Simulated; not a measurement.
# ZrCH₃ (doublet): wave-function methods side by side, def2-SVP

The task here is to estimate one member of a computed series from the others.

Computed with an electronic-structure code, Gaussian basis. Level: def2-SVP, core rule «outside noble gas», up to 5 orbitals frozen.

To be run: UHF; CCSD(T) on ROHF; CCSD(T) on UHF; CISD; CCSDT(Q) on ROHF; CCSDT(Q) on UHF; CASSCF and MRCISD+Q, 9 electrons in 9 orbitals; CASSCF and NEVPT2, 9 electrons in 9 orbitals.

14 further runs of the same task are left out: 5 that didn't finish, 9 set aside as unsound or not needed.

### The system

The geometry is a PBE0/def2-TZVP stationary point (not a proven minimum). No spin-orbit coupling is included. Elements past krypton take def2 core potentials.

5 atoms, charge 0, spin multiplicity 2.

Atoms are counted from 1 here; the program's logs count them from 0.

Bond lengths: Zr1–C2 2.159 Å, C2–H3 1.100 Å, C2–H4 1.098 Å, C2–H5 1.098 Å. Angles: Zr1–C2–H3 106.5°, Zr1–C2–H4 111.6°, Zr1–C2–H5 111.6°, H3–C2–H4 109.0°, H3–C2–H5 109.0°, H4–C2–H5 109.0°.

Set-up of the first run:

in.yaml reads:

```yaml
crystal:
  periodic: [false, false, false]
  atoms:
    - {symbol: Zr, position_ang: [0.000000, 0.000213, 0.316076]}
    - {symbol: C, position_ang: [0.000000, 0.003183, -1.842652]}
    - {symbol: H, position_ang: [-0.000116, -1.051188, -2.157485]}
    - {symbol: H, position_ang: [0.893681, 0.496882, -2.245935]}
    - {symbol: H, position_ang: [-0.893571, 0.497079, -2.245935]}
basis:
  gaussian: {orbitals: def2-SVP}
magnetization: {spin_polarized: true, initial_magnetization: 1}
hamiltonian: {xc: hf}
output: {orbitals: {seedname: orbitals}}
```

On the command line:

```bash
$ dft run in.yaml --threads 1 --pin off --events-out ev --progress --plain --max-ram 2393MiB
```

Steps of the session up to this table: UHF; CCSD(T) on ROHF; CCSD(T) on UHF; CISD; CCSDT(Q) on ROHF; CCSDT(Q) on UHF; CASSCF and MRCISD+Q, 9 electrons in 9 orbitals; CASSCF and NEVPT2, 9 electrons in 9 orbitals.

One table of the session follows, with a row left open; its other results are not shown here.

| method | from RCCSDT(Q) (kcal/mol) |
| --- | --- |
| ROHF | +157.74 |
| UHF | +152.00 |
| RMP2 | +25.95 |
| UMP2 | +27.66 |
| RCCSD | +6.68 |
| UCCSD | +5.90 |
| RCCSD(T) | +1.27 |
| UCCSD(T) | +0.62 |
| RCCSDT | +0.32 |
| UCCSDT | -0.33 |
| RCCSDT(Q) | 0 |
| UCCSDT(Q) | ? |
| CASSCF frontier | +104.11 |
| NEVPT2 frontier | +29.15 |
| MRCISD frontier | +11.41 |
| MRCISD+Q frontier | +2.02 |

Q: Estimate the row for UCCSDT(Q) from the others.

As computed: from RCCSDT(Q) (kcal/mol): -0.70. In the column «from RCCSDT(Q) (kcal/mol)» it is the lowest.

Among the levels timed on like hardware and quicker than the yardstick, those that no quicker one beats, quickest first: UHF (6 s, +152.00 kcal/mol); NEVPT2 frontier (22 s, +29.15 kcal/mol); MRCISD+Q frontier (25 s, +2.02 kcal/mol); RCCSD(T) (66 s, +1.27 kcal/mol); UCCSD(T) (1.8 min, +0.62 kcal/mol).

Not comparable, so not listed: CISD (they don't share determinant, frozen orbitals or solution with the rows shown, or repeat one).

Limits of these values: The determinant is far from a pure spin state, so its energy mixes those of several spin states (harmless only where they are near-degenerate, as at dissociation). Warnings: spin contamination; coupled cluster took another determinant than the lowest. Restricted and unrestricted rows rest on different reference determinants; where their highest levels disagree by more than a few hundredths of an eV, they describe different states and don't form one ladder.

Time and hardware: 8 timed runs behind this (inputs of 5 atoms) needed 6 s to 10 min of wall time each (median 45 s), on one thread of Arm Neoverse V2. For example: CCSD(T)/def2-SVP (2 runs), 66 s to 1.8 min each; CCSDT(Q)/def2-SVP (2 runs), 3.9 to 10 min each. The times give a sense of scale, and aren't a controlled comparison. The hosts were shared with other jobs. The program was a development build.
